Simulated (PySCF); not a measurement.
# C₄H₆F₂O: core binding energies at several levels of theory, part 3 of 4

PySCF 2.14.0. Atoms count from 0. The steps go on from the part before.

## Step 7: Core-electron binding energies: HF, X2C

Job settings and geometry (Å):

```
{"job": {"kind": "xps", "xc": "HF"}, "charge": 0, "multiplicity": 1}
F      1.615316    -1.074056    -0.590628
C      1.348104     0.213816    -0.902108
F      2.306095     0.985010    -0.339668
C     -0.002879     0.617333    -0.355793
C     -0.323167     0.119711     1.058270
C     -1.352485    -0.757096     0.336083
O     -1.037370    -0.167354    -0.929345
H      1.395066     0.319311    -2.000468
H     -0.135066     1.699520    -0.537560
H     -0.743705     0.884384     1.723068
H      0.492500    -0.408603     1.568007
H     -1.139795    -1.839455     0.349728
H     -2.407796    -0.596282     0.614077
```

With the program's defaults for keys left out, this is: delta-SCF UKS HF, pcX-2 on the ionised atom, pcseg-1 elsewhere, spin-free X2C.

The program printed:

```text
ground state, core basis on atom 0 (F), 159 functions
  cycle   1  E = -428.70457050  |g| = 9.11e-01
  cycle   2  E = -428.83723877  |g| = 5.53e-01
  cycle   3  E = -428.88951612  |g| = 7.50e-02
  cycle   4  E = -428.89111899  |g| = 2.18e-02
  cycle   5  E = -428.89125626  |g| = 5.08e-03
  cycle   6  E = -428.89126562  |g| = 1.99e-03
  cycle   7  E = -428.89126708  |g| = 5.94e-04
  cycle   8  E = -428.89126723  |g| = 1.42e-04
  E(ground) = -428.89126723 Eh
hole in F 1s of atom 0
  cycle   1  E = -402.55646994  |g| = 2.56e+00
  cycle   2  E = -403.21932951  |g| = 1.16e+00
  cycle   3  E = -403.43979066  |g| = 8.87e-02
  cycle   4  E = -403.44178098  |g| = 2.44e-02
  cycle   5  E = -403.44203471  |g| = 1.20e-02
  cycle   6  E = -403.44212488  |g| = 3.63e-03
  cycle   7  E = -403.44213495  |g| = 1.17e-03
  cycle   8  E = -403.44213617  |g| = 4.48e-04
  E(ion) = -403.44213617 Eh   <S^2> = 0.7614   hole on atom = 1.000   binding energy = 692.506 eV
ground state, core basis on atom 1 (C), 159 functions
  cycle   1  E = -428.84702844  |g| = 6.36e-02
  cycle   2  E = -428.84743865  |g| = 3.62e-02
  cycle   3  E = -428.84763332  |g| = 3.51e-03
  cycle   4  E = -428.84763637  |g| = 6.31e-04
  cycle   5  E = -428.84763654  |g| = 2.94e-04
  E(ground) = -428.84763654 Eh
hole in C 1s of atom 1
  cycle   1  E = -417.43580599  |g| = 1.48e+00
  cycle   2  E = -417.74408388  |g| = 8.49e-01
  cycle   3  E = -417.95505164  |g| = 1.80e-01
  cycle   4  E = -417.96625545  |g| = 4.72e-02
  cycle   5  E = -417.96746165  |g| = 2.03e-02
  cycle   6  E = -417.96814410  |g| = 1.32e-02
  cycle   7  E = -417.96860608  |g| = 7.45e-03
  cycle   8  E = -417.96875402  |g| = 3.36e-03
  cycle   9  E = -417.96878043  |g| = 1.41e-03
  cycle  10  E = -417.96878383  |g| = 7.48e-04
  cycle  11  E = -417.96878494  |g| = 2.73e-04
  E(ion) = -417.96878494 Eh   <S^2> = 0.8035   hole on atom = 1.000   binding energy = 296.029 eV
ground state, core basis on atom 2 (F), 159 functions
  cycle   1  E = -428.89140407  |g| = 3.95e-02
  cycle   2  E = -428.89149713  |g| = 9.10e-03
  cycle   3  E = -428.89150743  |g| = 4.81e-03
  cycle   4  E = -428.89151070  |g| = 5.93e-04
  cycle   5  E = -428.89151088  |g| = 1.67e-04
  E(ground) = -428.89151088 Eh
hole in F 1s of atom 2
  cycle   1  E = -402.55296322  |g| = 2.56e+00
  cycle   2  E = -403.21587915  |g| = 1.16e+00
  cycle   3  E = -403.43568855  |g| = 9.05e-02
  cycle   4  E = -403.43777944  |g| = 2.66e-02
  cycle   5  E = -403.43806913  |g| = 1.24e-02
  cycle   6  E = -403.43816803  |g| = 3.93e-03
  cycle   7  E = -403.43817968  |g| = 1.29e-03
  cycle   8  E = -403.43818121  |g| = 5.11e-04
  cycle   9  E = -403.43818153  |g| = 2.25e-04
  E(ion) = -403.43818153 Eh   <S^2> = 0.7615   hole on atom = 1.000   binding energy = 692.620 eV
ground state, core basis on atom 3 (C), 159 functions
  cycle   1  E = -428.84517331  |g| = 6.38e-02
  cycle   2  E = -428.84562692  |g| = 3.50e-02
  cycle   3  E = -428.84581383  |g| = 4.15e-03
  cycle   4  E = -428.84581823  |g| = 6.50e-04
  cycle   5  E = -428.84581844  |g| = 2.70e-04
  E(ground) = -428.84581844 Eh
hole in C 1s of atom 3
  cycle   1  E = -417.53529972  |g| = 1.50e+00
  cycle   2  E = -417.84905968  |g| = 8.60e-01
  cycle   3  E = -418.08129984  |g| = 1.46e-01
  cycle   4  E = -418.08948523  |g| = 4.47e-02
  cycle   5  E = -418.09057126  |g| = 2.03e-02
  cycle   6  E = -418.09124633  |g| = 1.31e-02
  cycle   7  E = -418.09178681  |g| = 6.20e-03
  cycle   8  E = -418.09191039  |g| = 2.88e-03
  cycle   9  E = -418.09192961  |g| = 1.55e-03
  cycle  10  E = -418.09193505  |g| = 8.03e-04
  cycle  11  E = -418.09193661  |g| = 3.02e-04
  E(ion) = -418.09193661 Eh   <S^2> = 0.8078   hole on atom = 1.000   binding energy = 292.628 eV
ground state, core basis on atom 4 (C), 159 functions
  cycle   1  E = -428.84060449  |g| = 2.97e-02
  cycle   2  E = -428.84072106  |g| = 6.37e-03
  cycle   3  E = -428.84073017  |g| = 2.87e-03
  cycle   4  E = -428.84073212  |g| = 5.53e-04
  cycle   5  E = -428.84073225  |g| = 2.40e-04
  E(ground) = -428.84073225 Eh
hole in C 1s of atom 4
  cycle   1  E = -417.59007242  |g| = 1.50e+00
  cycle   2  E = -417.94108410  |g| = 7.79e-01
  cycle   3  E = -418.13783629  |g| = 1.10e-01
  cycle   4  E = -418.14285226  |g| = 2.74e-02
  cycle   5  E = -418.14342916  |g| = 1.70e-02
  cycle   6  E = -418.14388227  |g| = 9.60e-03
  cycle   7  E = -418.14412945  |g| = 3.27e-03
  cycle   8  E = -418.14415492  |g| = 1.19e-03
  cycle   9  E = -418.14415726  |g| = 4.76e-04
  E(ion) = -418.14415726 Eh   <S^2> = 0.7893   hole on atom = 1.000   binding energy = 291.069 eV
ground state, core basis on atom 5 (C), 159 functions
  cycle   1  E = -428.84217693  |g| = 3.02e-02
  cycle   2  E = -428.84228701  |g| = 5.44e-03
  cycle   3  E = -428.84229384  |g| = 2.17e-03
  cycle   4  E = -428.84229504  |g| = 4.01e-04
  E(ground) = -428.84229504 Eh
hole in C 1s of atom 5
  cycle   1  E = -417.54558708  |g| = 1.49e+00
  cycle   2  E = -417.87716463  |g| = 8.21e-01
  cycle   3  E = -418.08884994  |g| = 1.36e-01
  cycle   4  E = -418.09603602  |g| = 4.34e-02
  cycle   5  E = -418.09708587  |g| = 2.03e-02
  cycle   6  E = -418.09780176  |g| = 1.33e-02
  cycle   7  E = -418.09838730  |g| = 6.23e-03
  cycle   8  E = -418.09851751  |g| = 3.01e-03
  cycle   9  E = -418.09853962  |g| = 1.66e-03
  cycle  10  E = -418.09854660  |g| = 8.42e-04
  cycle  11  E = -418.09854826  |g| = 3.36e-04
  E(ion) = -418.09854826 Eh   <S^2> = 0.8112   hole on atom = 1.000   binding energy = 292.352 eV
ground state, core basis on atom 6 (O), 159 functions
  cycle   1  E = -428.87115711  |g| = 3.80e-02
  cycle   2  E = -428.87128854  |g| = 8.51e-03
  cycle   3  E = -428.87129996  |g| = 4.69e-03
  cycle   4  E = -428.87130378  |g| = 5.90e-04
  cycle   5  E = -428.87130392  |g| = 2.35e-04
  E(ground) = -428.87130392 Eh
hole in O 1s of atom 6
  cycle   1  E = -408.29104338  |g| = 2.20e+00
  cycle   2  E = -408.79174648  |g| = 1.21e+00
  cycle   3  E = -409.10684048  |g| = 1.16e-01
  cycle   4  E = -409.11081177  |g| = 2.46e-02
  cycle   5  E = -409.11123446  |g| = 1.38e-02
  cycle   6  E = -409.11143959  |g| = 6.06e-03
  cycle   7  E = -409.11149274  |g| = 2.27e-03
  cycle   8  E = -409.11149830  |g| = 8.67e-04
  cycle   9  E = -409.11149924  |g| = 2.81e-04
  E(ion) = -409.11149924 Eh   <S^2> = 0.7722   hole on atom = 1.000   binding energy = 537.692 eV
```

It took 44 s on 1 thread of Arm Neoverse V1, shared host; peak memory 0.57 GiB.

Binding energies by hole, beside the orbital energy of the ground state; the difference holds orbital relaxation and, for a density functional, its self-interaction error:

```
     hole  stands for              environment  ΔSCF (eV)  −ε (eV)   ⟨S²⟩
F1s on F0          F0  fluorine of a CF2 group     692.51    716.6  0.761
C1s on C1          C1     sp3 CH bonded to 2 F     296.03    310.5  0.804
F1s on F2          F2  fluorine of a CF2 group     692.62    716.7  0.761
C1s on C3          C3       sp3 CH bonded to O     292.63    307.8  0.808
C1s on C4          C4        sp3 CH2 in a ring     291.07    306.1  0.789
C1s on C5          C5      sp3 CH2 bonded to O     292.35    307.4  0.811
O1s on O6          O6             ether oxygen     537.69    560.0  0.772
```

## Step 8: Core-electron binding energies: SCAN, X2C

Same as in step 7 but for these lines:

```diff
@@ -1,2 +1,2 @@
-{"job": {"kind": "xps", "xc": "HF"}, "charge": 0, "multiplicity": 1}
+{"job": {"kind": "xps", "basis": "pcX-1"}, "charge": 0, "multiplicity": 1}
 F      1.615316    -1.074056    -0.590628
```

Level: delta-SCF UKS SCAN, pcX-1 on the ionised atom, pcseg-1 elsewhere, spin-free X2C.

The program printed:

```text
ground state, core basis on atom 0 (F), 138 functions
  cycle   1  E = -430.83149687  |g| = 8.32e-01
  cycle   2  E = -430.58816194  |g| = 1.45e+00
  cycle   3  E = -430.94299670  |g| = 1.30e-01
  cycle   4  E = -430.94577202  |g| = 6.78e-02
  cycle   5  E = -430.94661532  |g| = 1.56e-02
  cycle   6  E = -430.94665392  |g| = 6.54e-03
  cycle   7  E = -430.94666280  |g| = 9.31e-04
  cycle   8  E = -430.94666208  |g| = 3.99e-04
  E(ground) = -430.95390649 Eh
hole in F 1s of atom 0
  cycle   1  E = -404.58922875  |g| = 2.57e+00
  cycle   2  E = -403.69069563  |g| = 2.45e+00
  cycle   3  E = -405.09428052  |g| = 9.12e-01
  cycle   4  E = -405.39040302  |g| = 4.31e-01
  cycle   5  E = -405.44650344  |g| = 1.59e-01
  cycle   6  E = -405.45530221  |g| = 4.74e-02
  cycle   7  E = -405.45617905  |g| = 1.43e-02
  cycle   8  E = -405.45623911  |g| = 4.55e-03
  cycle   9  E = -405.45624525  |g| = 1.66e-03
  cycle  10  E = -405.45624711  |g| = 3.05e-04
  E(ion) = -405.46999153 Eh   <S^2> = 0.7566   hole on atom = 1.000   binding energy = 693.453 eV
ground state, core basis on atom 1 (C), 138 functions
  cycle   1  E = -430.94791325  |g| = 3.97e-02
  cycle   2  E = -430.94772230  |g| = 4.96e-02
  cycle   3  E = -430.94817041  |g| = 9.43e-03
  cycle   4  E = -430.94818124  |g| = 3.90e-03
  cycle   5  E = -430.94818279  |g| = 5.76e-04
  cycle   6  E = -430.94818386  |g| = 1.66e-04
  E(ground) = -430.95260160 Eh
hole in C 1s of atom 1
  cycle   1  E = -419.54461210  |g| = 1.50e+00
  cycle   2  E = -412.58873332  |g| = 3.50e+00
  cycle   3  E = -419.50946351  |g| = 1.18e+00
  cycle   4  E = -419.97277606  |g| = 5.34e-01
  cycle   5  E = -420.07165127  |g| = 1.75e-01
  cycle   6  E = -420.07970974  |g| = 8.47e-02
  cycle   7  E = -420.08258232  |g| = 2.22e-02
  cycle   8  E = -420.08272015  |g| = 1.02e-02
  cycle   9  E = -420.08276266  |g| = 2.20e-03
  cycle  10  E = -420.08276456  |g| = 1.82e-03
  cycle  11  E = -420.08276684  |g| = 7.17e-04
  cycle  12  E = -420.08276630  |g| = 3.24e-04
  E(ion) = -420.08904659 Eh   <S^2> = 0.7711   hole on atom = 1.000   binding energy = 295.612 eV
ground state, core basis on atom 2 (F), 138 functions
  cycle   1  E = -430.94610130  |g| = 4.74e-02
  cycle   2  E = -430.94589999  |g| = 4.89e-02
  cycle   3  E = -430.94639664  |g| = 1.33e-02
  cycle   4  E = -430.94641982  |g| = 5.77e-03
  cycle   5  E = -430.94642531  |g| = 6.85e-04
  cycle   6  E = -430.94642743  |g| = 2.84e-04
  E(ground) = -430.95365340 Eh
hole in F 1s of atom 2
  cycle   1  E = -404.58742978  |g| = 2.57e+00
  cycle   2  E = -403.01488559  |g| = 2.61e+00
  cycle   3  E = -404.73629144  |g| = 1.27e+00
  cycle   4  E = -405.40867549  |g| = 3.67e-01
  cycle   5  E = -405.43771895  |g| = 2.09e-01
  cycle   6  E = -405.45304175  |g| = 5.38e-02
  cycle   7  E = -405.45420746  |g| = 1.06e-02
  cycle   8  E = -405.45424662  |g| = 4.70e-03
  cycle   9  E = -405.45425426  |g| = 1.94e-03
  cycle  10  E = -405.45425401  |g| = 3.59e-04
  E(ion) = -405.46743370 Eh   <S^2> = 0.7566   hole on atom = 1.000   binding energy = 693.515 eV
ground state, core basis on atom 3 (C), 138 functions
  cycle   1  E = -430.94909543  |g| = 4.26e-02
  cycle   2  E = -430.94874206  |g| = 5.95e-02
  cycle   3  E = -430.94938703  |g| = 8.30e-03
  cycle   4  E = -430.94939356  |g| = 5.19e-03
  cycle   5  E = -430.94939918  |g| = 6.41e-04
  cycle   6  E = -430.94939747  |g| = 2.73e-04
  E(ground) = -430.95426502 Eh
hole in C 1s of atom 3
  cycle   1  E = -419.63556303  |g| = 1.51e+00
  cycle   2  E = -418.53707041  |g| = 2.14e+00
  cycle   3  E = -420.10507786  |g| = 4.92e-01
  cycle   4  E = -420.15879585  |g| = 3.12e-01
  cycle   5  E = -420.19219949  |g| = 6.48e-02
  cycle   6  E = -420.19367494  |g| = 2.54e-02
  cycle   7  E = -420.19390366  |g| = 7.99e-03
  cycle   8  E = -420.19393951  |g| = 3.86e-03
  cycle   9  E = -420.19395277  |g| = 1.94e-03
  cycle  10  E = -420.19395605  |g| = 9.55e-04
  cycle  11  E = -420.19395768  |g| = 5.96e-04
  cycle  12  E = -420.19395830  |g| = 1.83e-04
  E(ion) = -420.19896546 Eh   <S^2> = 0.7762   hole on atom = 1.000   binding energy = 292.667 eV
ground state, core basis on atom 4 (C), 138 functions
  cycle   1  E = -430.94902298  |g| = 4.62e-02
  cycle   2  E = -430.94861341  |g| = 6.08e-02
  cycle   3  E = -430.94947679  |g| = 5.82e-03
  cycle   4  E = -430.94947706  |g| = 5.21e-03
  cycle   5  E = -430.94948232  |g| = 6.04e-04
  cycle   6  E = -430.94948046  |g| = 2.78e-04
  E(ground) = -430.95451341 Eh
hole in C 1s of atom 4
  cycle   1  E = -419.68873044  |g| = 1.51e+00
  cycle   2  E = -418.99526816  |g| = 1.84e+00
  cycle   3  E = -420.19519269  |g| = 3.63e-01
  cycle   4  E = -420.23378756  |g| = 1.89e-01
  cycle   5  E = -420.24566883  |g| = 6.61e-02
  cycle   6  E = -420.24726629  |g| = 1.32e-02
  cycle   7  E = -420.24734447  |g| = 4.51e-03
  cycle   8  E = -420.24735556  |g| = 2.92e-03
  cycle   9  E = -420.24735964  |g| = 1.25e-03
  cycle  10  E = -420.24735981  |g| = 4.78e-04
  E(ion) = -420.25165110 Eh   <S^2> = 0.7691   hole on atom = 1.000   binding energy = 291.240 eV
ground state, core basis on atom 5 (C), 138 functions
  cycle   1  E = -430.94788483  |g| = 4.68e-02
  cycle   2  E = -430.94746061  |g| = 6.14e-02
  cycle   3  E = -430.94836375  |g| = 4.24e-03
  cycle   4  E = -430.94836607  |g| = 4.23e-03
  cycle   5  E = -430.94836827  |g| = 6.79e-04
  cycle   6  E = -430.94836836  |g| = 1.74e-04
  E(ground) = -430.95314726 Eh
hole in C 1s of atom 5
  cycle   1  E = -419.64845342  |g| = 1.50e+00
  cycle   2  E = -417.76825309  |g| = 2.33e+00
  cycle   3  E = -420.02305969  |g| = 6.63e-01
  cycle   4  E = -420.13787923  |g| = 4.22e-01
  cycle   5  E = -420.19533580  |g| = 1.33e-01
  cycle   6  E = -420.20149801  |g| = 3.76e-02
  cycle   7  E = -420.20204543  |g| = 1.17e-02
  cycle   8  E = -420.20211461  |g| = 7.39e-03
  cycle   9  E = -420.20215690  |g| = 3.06e-03
  cycle  10  E = -420.20217089  |g| = 1.36e-03
  cycle  11  E = -420.20217197  |g| = 6.42e-04
  cycle  12  E = -420.20217211  |g| = 1.62e-04
  E(ion) = -420.20617729 Eh   <S^2> = 0.7772   hole on atom = 1.000   binding energy = 292.440 eV
ground state, core basis on atom 6 (O), 138 functions
  cycle   1  E = -430.95033340  |g| = 3.89e-02
  cycle   2  E = -430.95010124  |g| = 4.55e-02
  cycle   3  E = -430.95061146  |g| = 5.86e-03
  cycle   4  E = -430.95061247  |g| = 4.90e-03
  cycle   5  E = -430.95061870  |g| = 4.40e-04
  E(ground) = -430.95333377 Eh
hole in O 1s of atom 6
  cycle   1  E = -410.34878606  |g| = 2.22e+00
  cycle   2  E = -409.70473706  |g| = 2.29e+00
  cycle   3  E = -411.06942541  |g| = 5.26e-01
  cycle   4  E = -411.12767623  |g| = 3.04e-01
  cycle   5  E = -411.15632909  |g| = 8.80e-02
  cycle   6  E = -411.15871486  |g| = 1.99e-02
  cycle   7  E = -411.15885876  |g| = 7.82e-03
  cycle   8  E = -411.15887912  |g| = 3.63e-03
  cycle   9  E = -411.15888258  |g| = 1.00e-03
  cycle  10  E = -411.15888227  |g| = 3.48e-04
  E(ion) = -411.16345340 Eh   <S^2> = 0.7628   hole on atom = 1.000   binding energy = 538.510 eV
```

Wall time 52 s (1 thread of Arm Neoverse V1, shared host); peak memory 0.48 GiB.

The holes in one table. −ε is the ground-state orbital energy:

```
     hole  stands for              environment  ΔSCF (eV)  −ε (eV)   ⟨S²⟩
F1s on F0          F0  fluorine of a CF2 group     693.45    666.7  0.757
C1s on C1          C1     sp3 CH bonded to 2 F     295.61    277.9  0.771
F1s on F2          F2  fluorine of a CF2 group     693.52    666.8  0.757
C1s on C3          C3       sp3 CH bonded to O     292.67    275.5  0.776
C1s on C4          C4        sp3 CH2 in a ring     291.24    274.1  0.769
C1s on C5          C5      sp3 CH2 bonded to O     292.44    275.1  0.777
O1s on O6          O6             ether oxygen     538.51    516.6  0.763
```

[end of part 3 of 4]
